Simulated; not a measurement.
# MgOF: the cost of one run

Method: DFT PBE+D3(BJ), scalar-relativistic, plane waves, PAW.

24 further runs of the same task are left out: 24 set aside as unsound or not needed.

### Step 1. The system as given

It takes space group Cm (No. 8, monoclinic). Conventional cell: a = 5.706 Å, b = 3.295 Å, c = 17.000 Å, α = 90.00°, β = 90.00°, γ = 90.00°. Mg (site symmetry m) is surrounded by 1 F at 1.69 Å and 3 O at 1.90 Å. Around O (site symmetry m) lie 1 F at 1.29 Å. F (site symmetry m) is surrounded by 1 O at 1.29 Å and 1 Mg at 1.69 Å.

Coordinates:

```cif
data_structure
_symmetry_space_group_name_H-M 'P 1'
_symmetry_Int_Tables_number 1
_cell_length_a 3.2945
_cell_length_b 3.2945
_cell_length_c 17.0000
_cell_angle_alpha 90.000
_cell_angle_beta 90.000
_cell_angle_gamma 120.000
_cell_volume 159.79
loop_
_atom_site_label
_atom_site_type_symbol
_atom_site_fract_x
_atom_site_fract_y
_atom_site_fract_z
_atom_site_occupancy
Mg1 Mg 0.33333 0.66667 0.23529 1
O1 O 0.66667 0.33333 0.23529 1
F1 F 0.55556 0.44444 0.30118 1
```

This is the geometry of the first run shown, built on a cell relaxed beforehand with the same method.

### Step 2. The scan

Atoms count from 1 in the order of the input.

F is moved along a line over the surface and along the normal, above a rigid substrate.

The axes are (1) position of F3 along the long diagonal of the hexagonal surface cell, from above Mg1: 9 values from 0.00 to 5.07 Å, periodic; (2) height of F3 above the plane of Mg1: 8 values from 0.11 to 3.73 Å.

Nothing else is relaxed. Points are written as (first, second).

### Step 3. Point (1.27 Å, 1.12 Å)

The cell repeats along c, and a dipole correction in the vacuum removes the field between the copies.

File input.yaml:

```yaml
crystal:
  lattice:
    - [3.2945171183, 0.0, 0.0]
    - [-1.6472585592, 2.8531355176, 0.0]
    - [0.0, 0.0, 17.0]
  atoms:
    - { symbol: Mg, position: [0.3333333333, 0.6666666667, 0.2352941176] }
    - { symbol: O, position: [0.6666666667, 0.3333333333, 0.2352941176] }
    - { symbol: F, position: [0.5555555556, 0.4444444444, 0.3011764706], spin: 1.0 }
basis:
  ecutwfc: 420
kpoints:
  mp_grid: { grid: [9, 9, 1] }
hamiltonian:
  xc: pbe
  pseudopotentials: { kind: paw, paw: { folder: soft_1 } }
  dispersion: d3bj
scf:
  occupations: { method: gaussian, width: 0.05 }
output:
  forces: true
  eigenvalues: true
  populations: true
magnetization:
  spin_polarized: true
efield:
  axis: 3
  dipole_correction: true
  ramp_width: 0.04
```

On the command line:

```sh
> dft run input.yaml --threads 1 --pin off --max-ram 3072MiB --backend cpu --events-out ev --progress --plain --runs-dir out
```

Q: Estimate wall time and peak memory on 1 thread of Arm Neoverse V1, shared host.

About 22 s, with a peak of 0.45 GiB.
